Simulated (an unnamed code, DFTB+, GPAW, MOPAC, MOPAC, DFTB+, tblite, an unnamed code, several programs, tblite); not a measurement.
**What cheap methods get right for LaSb**

Aim: run LaSb through methods of unlike cost and see what each gets.

Method: no spin polarisation, static lattice; gaps from single points on the cell relaxed beforehand with r²SCAN, in MOPAC, DFTB+, tblite, the unnamed code (versions at each run).

4 further runs of the same task are left out: 4 set aside as unsound or not needed.

### Step 1. Starting point

The structure is hexagonal, space group P6_3/mmc (No. 194). The conventional cell has a = 5.555 Å, b = 5.555 Å, c = 6.501 Å, α = 90.00°, β = 90.00°, γ = 120.00°. Around La (site symmetry -6m2) lie 5 Sb at 3.21 to 3.25 Å. Sb (site symmetry -6m2) is surrounded by 5 La at 3.21 to 3.25 Å.

Coordinates:

```cif
data_structure
_symmetry_space_group_name_H-M 'P6_3/mmc'
_symmetry_Int_Tables_number 194
_cell_length_a 5.5550
_cell_length_b 5.5550
_cell_length_c 6.5014
_cell_angle_alpha 90.000
_cell_angle_beta 90.000
_cell_angle_gamma 120.000
_cell_volume 173.74
loop_
_atom_site_label
_atom_site_type_symbol
_atom_site_symmetry_multiplicity
_atom_site_Wyckoff_symbol
_atom_site_fract_x
_atom_site_fract_y
_atom_site_fract_z
_atom_site_occupancy
La1 La 2 c 0.33333 0.66667 0.25000 1
Sb1 Sb 2 d 0.66667 0.33333 0.25000 1
```

The structure type (flat hexagonal layers, h-BN or h-MgO type) is imposed and need not be the compound's stable one.

### Step 2. PM6 (semi-empirical, MOPAC 23.2.5)

The gap of PM6 and PM7 is a difference of Hartree-Fock-like orbital energies, with no screening; it often comes out too large, and it hangs on the parameters.

run.mop reads:

```
PM6 1SCF GRADIENTS AUX(PRECISION=6) THREADS=1
crystal as a cluster of 2x2x2 conventional cells

La 0.000000 1 3.207174 1 1.625342 1
La 2.777494 1 1.603587 1 4.876025 1
Sb 2.777494 1 1.603587 1 1.625342 1
Sb 0.000000 1 3.207174 1 4.876025 1
La 0.000000 1 3.207174 1 8.126708 1
La 2.777494 1 1.603587 1 11.377391 1
Sb 2.777494 1 1.603587 1 8.126708 1
Sb 0.000000 1 3.207174 1 11.377391 1
La -2.777494 1 8.017934 1 1.625342 1
La 0.000000 1 6.414347 1 4.876025 1
Sb 0.000000 1 6.414347 1 1.625342 1
Sb -2.777494 1 8.017934 1 4.876025 1
La -2.777494 1 8.017934 1 8.126708 1
La 0.000000 1 6.414347 1 11.377391 1
Sb 0.000000 1 6.414347 1 8.126708 1
Sb -2.777494 1 8.017934 1 11.377391 1
La 5.554988 1 3.207174 1 1.625342 1
La 8.332481 1 1.603587 1 4.876025 1
Sb 8.332481 1 1.603587 1 1.625342 1
Sb 5.554988 1 3.207174 1 4.876025 1
La 5.554988 1 3.207174 1 8.126708 1
La 8.332481 1 1.603587 1 11.377391 1
Sb 8.332481 1 1.603587 1 8.126708 1
Sb 5.554988 1 3.207174 1 11.377391 1
La 2.777494 1 8.017934 1 1.625342 1
La 5.554988 1 6.414347 1 4.876025 1
Sb 5.554988 1 6.414347 1 1.625342 1
Sb 2.777494 1 8.017934 1 4.876025 1
La 2.777494 1 8.017934 1 8.126708 1
La 5.554988 1 6.414347 1 11.377391 1
Sb 5.554988 1 6.414347 1 8.126708 1
Sb 2.777494 1 8.017934 1 11.377391 1
Tv 11.109975 1 -0.000000 1 0.000000 1
Tv -5.554988 1 9.621521 1 0.000000 1
Tv 0.000000 1 0.000000 1 13.002733 1
```

Command:

```
$ mopac run.mop
```

The program printed, shortened:

```text
[...]
           Empirical Formula: La16 Sb16  =    32 atoms
[...]
     SCF FIELD WAS ACHIEVED
[...]
                                                       MOPAC v23.2.5 Linux
          FINAL HEAT OF FORMATION =     -11260.92662 KCAL/MOL =  -47115.71696 KJ/MOL
          H.o.F. per unit cell    =       -703.80791 KCAL, for 16 unit cells, unit cell = La1 Sb1
          GRADIENT NORM           =       1689.39601          =       298.64585 PER ATOM
          IONIZATION POTENTIAL    =          1.107810 EV
          HOMO LUMO ENERGIES (EV) =         -1.108  2.003
          NO. OF FILLED LEVELS    =         64
          MOLECULAR WEIGHT        =       4170.4960         POINT GROUP:  C2h
          VOLUME OF UNIT CELL     =       1389.925 CUBIC ANGSTROMS
          DENSITY                 =          4.982 GRAMS/CC
                              A   =         11.110 ANGSTROMS
                              B   =         11.110 ANGSTROMS
                              C   =         13.003 ANGSTROMS
[...]
                             CARTESIAN COORDINATES
   1   La        0.000000000     3.207174000     1.625342000
   2   La        2.777494000     1.603587000     4.876025000
   3   Sb        2.777494000     1.603587000     1.625342000
   4   Sb        0.000000000     3.207174000     4.876025000
   5   La        0.000000000     3.207174000     8.126708000
   6   La        2.777494000     1.603587000    11.377391000
   7   Sb        2.777494000     1.603587000     8.126708000
   8   Sb        0.000000000     3.207174000    11.377391000
   9   La       -2.777494000     8.017934000     1.625342000
  10   La        0.000000000     6.414347000     4.876025000
  11   Sb        0.000000000     6.414347000     1.625342000
  12   Sb       -2.777494000     8.017934000     4.876025000
  13   La       -2.777494000     8.017934000     8.126708000
[...]
              NET ATOMIC CHARGES AND DIPOLE CONTRIBUTIONS
  ATOM NO.   TYPE          CHARGE      No. of ELECS.   s-Pop       p-Pop       d-Pop
    1         La           0.334354        2.6656     0.70653     1.36094     0.59818
    2         La          -0.235905        3.2359     1.55464     1.30765     0.37361
    3         Sb           0.016056        4.9839     1.36375     3.61977     0.00042
    4         Sb          -0.145007        5.1450     1.33973     3.80492     0.00036
    5         La           0.329996        2.6700     0.71258     1.36145     0.59597
    6         La          -0.232729        3.2327     1.54988     1.30792     0.37492
    7         Sb           0.016636        4.9834     1.36416     3.61878     0.00042
    8         Sb          -0.146552        5.1466     1.33946     3.80673     0.00035
    9         La           0.533111        2.4669     0.41092     1.37683     0.67914
   10         La          -0.242197        3.2422     1.56332     1.30829     0.37059
   11         Sb           0.015819        4.9842     1.35795     3.62582     0.00041
   12         Sb          -0.168641        5.1686     1.33786     3.83044     0.00034
[...]
 * JOB ENDED NORMALLY *
[...]
```

Gap 3.11 eV. The 32 atoms of the cluster fold only a few k-points onto the zone centre, so gap and energy may not be converged in the cluster's size. The state is unphysical (a heat of formation of -352 kcal/mol an atom), so these numbers say nothing of the crystal.

### Step 3. PM7 (semi-empirical, MOPAC 23.2.5)

run.mop reads:

```
PM7 1SCF GRADIENTS AUX(PRECISION=6) THREADS=1
crystal as a cluster of 2x2x2 conventional cells

La 0.000000 1 3.207174 1 1.625342 1
La 2.777494 1 1.603587 1 4.876025 1
Sb 2.777494 1 1.603587 1 1.625342 1
Sb 0.000000 1 3.207174 1 4.876025 1
La 0.000000 1 3.207174 1 8.126708 1
La 2.777494 1 1.603587 1 11.377391 1
Sb 2.777494 1 1.603587 1 8.126708 1
Sb 0.000000 1 3.207174 1 11.377391 1
La -2.777494 1 8.017934 1 1.625342 1
La 0.000000 1 6.414347 1 4.876025 1
Sb 0.000000 1 6.414347 1 1.625342 1
Sb -2.777494 1 8.017934 1 4.876025 1
La -2.777494 1 8.017934 1 8.126708 1
La 0.000000 1 6.414347 1 11.377391 1
Sb 0.000000 1 6.414347 1 8.126708 1
Sb -2.777494 1 8.017934 1 11.377391 1
La 5.554988 1 3.207174 1 1.625342 1
La 8.332481 1 1.603587 1 4.876025 1
Sb 8.332481 1 1.603587 1 1.625342 1
Sb 5.554988 1 3.207174 1 4.876025 1
La 5.554988 1 3.207174 1 8.126708 1
La 8.332481 1 1.603587 1 11.377391 1
Sb 8.332481 1 1.603587 1 8.126708 1
Sb 5.554988 1 3.207174 1 11.377391 1
La 2.777494 1 8.017934 1 1.625342 1
La 5.554988 1 6.414347 1 4.876025 1
Sb 5.554988 1 6.414347 1 1.625342 1
Sb 2.777494 1 8.017934 1 4.876025 1
La 2.777494 1 8.017934 1 8.126708 1
La 5.554988 1 6.414347 1 11.377391 1
Sb 5.554988 1 6.414347 1 8.126708 1
Sb 2.777494 1 8.017934 1 11.377391 1
Tv 11.109975 1 -0.000000 1 0.000000 1
Tv -5.554988 1 9.621521 1 0.000000 1
Tv 0.000000 1 0.000000 1 13.002733 1
```

Command:

```
$ mopac run.mop
```

The program printed, shortened:

```text
[...]
           Empirical Formula: La16 Sb16  =    32 atoms
[...]
     SCF FIELD WAS ACHIEVED
[...]
                                                       MOPAC v23.2.5 Linux
          FINAL HEAT OF FORMATION =      18917.64029 KCAL/MOL =   79151.40698 KJ/MOL
          Calculated Heat of Formation is very large, re-run using keyword 'CHECK'
          H.o.F. per unit cell    =       1182.35252 KCAL, for 16 unit cells, unit cell = La1 Sb1
          GRADIENT NORM           =       8644.98816          =       1528.23246 PER ATOM
          IONIZATION POTENTIAL    =          8.345341 EV
          HOMO LUMO ENERGIES (EV) =         -8.345 -5.375
          NO. OF FILLED LEVELS    =         64
          MOLECULAR WEIGHT        =       4170.4960         POINT GROUP:  C2h
          VOLUME OF UNIT CELL     =       1389.925 CUBIC ANGSTROMS
          DENSITY                 =          4.982 GRAMS/CC
[...]
              NET ATOMIC CHARGES AND DIPOLE CONTRIBUTIONS
  ATOM NO.   TYPE          CHARGE      No. of ELECS.   s-Pop       p-Pop       d-Pop
    1         La           1.934481        1.0655     0.61533     0.08365     0.36653
    2         La           1.934635        1.0654     0.61542     0.08373     0.36622
    3         Sb          -1.934788        6.9348     1.94520     4.74741     0.24218
    4         Sb          -1.937556        6.9376     1.94523     4.75021     0.24212
    5         La           1.934481        1.0655     0.61532     0.08365     0.36654
    6         La           1.934641        1.0654     0.61542     0.08373     0.36621
    7         Sb          -1.934793        6.9348     1.94520     4.74741     0.24218
    8         Sb          -1.937546        6.9375     1.94523     4.75019     0.24212
    9         La           1.934986        1.0650     0.61525     0.08376     0.36601
   10         La           1.934729        1.0653     0.61544     0.08371     0.36612
   11         Sb          -1.934356        6.9344     1.94520     4.74699     0.24217
   12         Sb          -1.932539        6.9325     1.94518     4.74518     0.24218
[...]
 * JOB ENDED NORMALLY *
[...]
```

Gap 2.97 eV. The 32 atoms of the cluster fold only a few k-points onto the zone centre, so gap and energy may not be converged in the cluster's size. The state is unphysical (a heat of formation of +591 kcal/mol an atom), so these numbers say nothing of the crystal.

### Step 4. GFN1-xTB (tight binding, DFTB+ 25.1)

dftb_in.hsd reads:

```
Geometry = GenFormat {
4 F
La Sb
1 1 0.33333333 0.66666667 0.25000000
2 1 0.66666667 0.33333333 0.75000000
3 2 0.66666667 0.33333333 0.25000000
4 2 0.33333333 0.66666667 0.75000000
0.0 0.0 0.0
5.55498766 -0.00000000 -0.00000000
-2.77749383 4.81076043 0.00000000
-0.00000000 0.00000000 6.50136629
}

Hamiltonian = xTB {
  Method = "GFN1-xTB"
  SCCTolerance = 1e-7
  MaxSCCIterations = 150
  Filling = Fermi { Temperature [eV] = 0.02 }
  KPointsAndWeights = SupercellFolding {
    6 0 0
    0 6 0
    0 0 4
    0.0 0.0 0.0
  }
}

Analysis { PrintForces = Yes }
Options { WriteResultsTag = Yes }
ParserOptions { ParserVersion = 14 }
```

Command:

```
$ dftb+
```

The program printed:

```text
|===============================================================================
|
|  DFTB+ development version (commit: a23bfb2)
|
|
|===============================================================================
|
|  When publishing results obtained with DFTB+, please cite the following
|  reference:
|
|    Recent Developments in DFTB+, a Software Package for Efficient Atomistic
|    Quantum Mechanical Simulations, J. Phys. Chem. A 129, 5373−5390 (2025).
|
|  You should also cite additional publications crediting the parametrization
|  data you use. Please consult the documentation of the SK-files for the
|  references.
|
|===============================================================================

Reading input file 'dftb_in.hsd'
Parser version: 14

--------------------------------------------------------------------------------

Processed input in HSD format written to 'dftb_pin.hsd'

Starting initialization...
--------------------------------------------------------------------------------
WARNING!
-> Dipole printed for extended system : value printed is not well defined
OpenMP threads:              1
Chosen random seed:          1136460519
Current stacksize:           unlimited
Mode:                        Static calculation
Self consistent charges:     Yes
SCC-tolerance:                 0.100000E-06
Max. scc iterations:                    150
Shell resolved Hubbard:      Yes
Spin polarisation:           No
Nr. of up electrons:             8.000000
Nr. of down electrons:           8.000000
Periodic boundaries:         Yes
Electronic solver:           Relatively robust
Mixer:                       Broyden mixer
Mixing parameter:                  0.200000
Nr. of chrg. vec. in memory:            150
Max. SCC-cycles:                        150
tblite library version:      0.3.0
-> parametrization:          GFN1-xTB
-> repulsion:                Yes
-> dispersion:               Yes
-> halogen bonding:          Yes
-> electrostatics:           Yes
   -> isotropic:             Yes
   -> anisotropic:           No
   -> third-order:           Yes
Electronic temperature:              0.734986E-03 H      0.200000E-01 eV
Initial charges:             Set automatically (system chrg:   0.000E+00)
Included shells:            La:  d, s, p
                            Sb:  s, p, d
K-points and weights:           1:  0.000000  0.000000  0.000000     0.006944
                                2:  0.000000  0.000000  0.250000     0.013889
                                3:  0.000000  0.000000  0.500000     0.006944
                                4:  0.000000  0.166667  0.000000     0.013889
                                5:  0.000000  0.166667  0.250000     0.013889
                                6:  0.000000  0.166667  0.500000     0.013889
                                7:  0.000000  0.166667  0.750000     0.013889
                                8:  0.000000  0.333333  0.000000     0.013889
                                9:  0.000000  0.333333  0.250000     0.013889
                               10:  0.000000  0.333333  0.500000     0.013889
                               11:  0.000000  0.333333  0.750000     0.013889
                               12:  0.000000  0.500000  0.000000     0.006944
                               13:  0.000000  0.500000  0.250000     0.013889
                               14:  0.000000  0.500000  0.500000     0.006944
                               15:  0.166667  0.000000  0.000000     0.013889
                               16:  0.166667  0.000000  0.250000     0.013889
                               17:  0.166667  0.000000  0.500000     0.013889
                               18:  0.166667  0.000000  0.750000     0.013889
                               19:  0.166667  0.166667  0.000000     0.013889
                               20:  0.166667  0.166667  0.250000     0.013889
                               21:  0.166667  0.166667  0.500000     0.013889
                               22:  0.166667  0.166667  0.750000     0.013889
                               23:  0.166667  0.333333  0.000000     0.013889
                               24:  0.166667  0.333333  0.250000     0.013889
                               25:  0.166667  0.333333  0.500000     0.013889
                               26:  0.166667  0.333333  0.750000     0.013889
                               27:  0.166667  0.500000  0.000000     0.013889
                               28:  0.166667  0.500000  0.250000     0.013889
[... 35 lines of this table left out ...]
                               64:  0.500000  0.000000  0.250000     0.013889
                               65:  0.500000  0.000000  0.500000     0.006944
                               66:  0.500000  0.166667  0.000000     0.013889
                               67:  0.500000  0.166667  0.250000     0.013889
                               68:  0.500000  0.166667  0.500000     0.013889
                               69:  0.500000  0.166667  0.750000     0.013889
                               70:  0.500000  0.333333  0.000000     0.013889
                               71:  0.500000  0.333333  0.250000     0.013889
                               72:  0.500000  0.333333  0.500000     0.013889
                               73:  0.500000  0.333333  0.750000     0.013889
                               74:  0.500000  0.500000  0.000000     0.006944
                               75:  0.500000  0.500000  0.250000     0.013889
                               76:  0.500000  0.500000  0.500000     0.006944

K-points in absolute space:     1:  0.000000  0.000000  0.000000
                                2:  0.000000  0.000000  0.020349
                                3:  0.000000  0.000000  0.040697
                                4:  0.000000  0.018333  0.000000
                                5:  0.000000  0.018333  0.020349
                                6:  0.000000  0.018333  0.040697
                                7:  0.000000  0.018333  0.061046
                                8:  0.000000  0.036666  0.000000
                                9:  0.000000  0.036666  0.020349
                               10:  0.000000  0.036666  0.040697
                               11:  0.000000  0.036666  0.061046
                               12:  0.000000  0.054999  0.000000
                               13:  0.000000  0.054999  0.020349
                               14:  0.000000  0.054999  0.040697
                               15:  0.015877  0.009167  0.000000
                               16:  0.015877  0.009167  0.020349
                               17:  0.015877  0.009167  0.040697
                               18:  0.015877  0.009167  0.061046
                               19:  0.015877  0.027500  0.000000
                               20:  0.015877  0.027500  0.020349
                               21:  0.015877  0.027500  0.040697
                               22:  0.015877  0.027500  0.061046
                               23:  0.015877  0.045833  0.000000
                               24:  0.015877  0.045833  0.020349
                               25:  0.015877  0.045833  0.040697
                               26:  0.015877  0.045833  0.061046
                               27:  0.015877  0.064166  0.000000
                               28:  0.015877  0.064166  0.020349
[... 35 lines of this table left out ...]
                               64:  0.047631  0.027500  0.020349
                               65:  0.047631  0.027500  0.040697
                               66:  0.047631  0.045833  0.000000
                               67:  0.047631  0.045833  0.020349
                               68:  0.047631  0.045833  0.040697
                               69:  0.047631  0.045833  0.061046
                               70:  0.047631  0.064166  0.000000
                               71:  0.047631  0.064166  0.020349
                               72:  0.047631  0.064166  0.040697
                               73:  0.047631  0.064166  0.061046
                               74:  0.047631  0.082499  0.000000
                               75:  0.047631  0.082499  0.020349
                               76:  0.047631  0.082499  0.040697

Extra options:
                             Mulliken analysis
                             Force calculation
Force type                   original

--------------------------------------------------------------------------------

***  Geometry step: 0

 iSCC Total electronic   Diff electronic      SCC error
    1   -0.57167963E+01    0.00000000E+00    0.18125324E+01
    2   -0.64550372E+01   -0.57167963E+01    0.16530128E+01
    3   -0.63969984E+01   -0.73824083E+00    0.12820159E+01
    4   -0.66620056E+01    0.58038716E-01    0.50787148E+00
    5   -0.65692949E+01   -0.26500718E+00    0.76690529E+00
    6   -0.67292588E+01    0.92710676E-01    0.44398325E+00
    7   -0.67792811E+01   -0.15996390E+00    0.91481669E-01
    8   -0.67805898E+01   -0.50022209E-01    0.11292894E-01
    9   -0.67805992E+01   -0.13087009E-02    0.10089424E-01
   10   -0.67805808E+01   -0.94043358E-05    0.45563412E-03
   11   -0.67805840E+01    0.18338688E-04    0.51482192E-03
   12   -0.67805835E+01   -0.32030980E-05    0.11144042E-02
   13   -0.67805829E+01    0.49133906E-06    0.10034911E-03
   14   -0.67805826E+01    0.62436379E-06    0.36427212E-05
>> Charges saved for restart in charges.bin
   15   -0.67805826E+01    0.32374546E-06    0.40331724E-07

Total Energy:                       -6.8116047992 H         -185.3532 eV
Extrapolated to 0K:                 -6.8131183669 H         -185.3944 eV
Total Mermin free energy:           -6.8146319346 H         -185.4356 eV
Force related energy:               -6.8146319346 H         -185.4356 eV

Volume:                              0.117246E+04 au^3   0.173741E+03 A^3
Pressure:                           -0.316254E-03 au    -0.930450E+10 Pa

--------------------------------------------------------------------------------
--------------------------------------------------------------------------------
Pre-SCC initialisation                 +       0.07 (  3.6%)       0.07 (  3.6%)
SCC                                    +       1.70 ( 86.7%)       1.70 ( 86.7%)
Post-SCC processing                    +       0.18 (  9.3%)       0.18 (  9.3%)
--------------------------------------------------------------------------------
Missing                                +       0.01 (  0.4%)       0.01 (  0.5%)
Total                                  =       1.95 (100.0%)       1.96 (100.0%)
--------------------------------------------------------------------------------
```

It took 2.1 s on 1 thread of Intel Xeon 6975P-C (Granite Rapids), shared host; peak memory 0.062 GiB.

No gap; pressure -9.3 GPa.

(Part 1 of 2 ends here.)
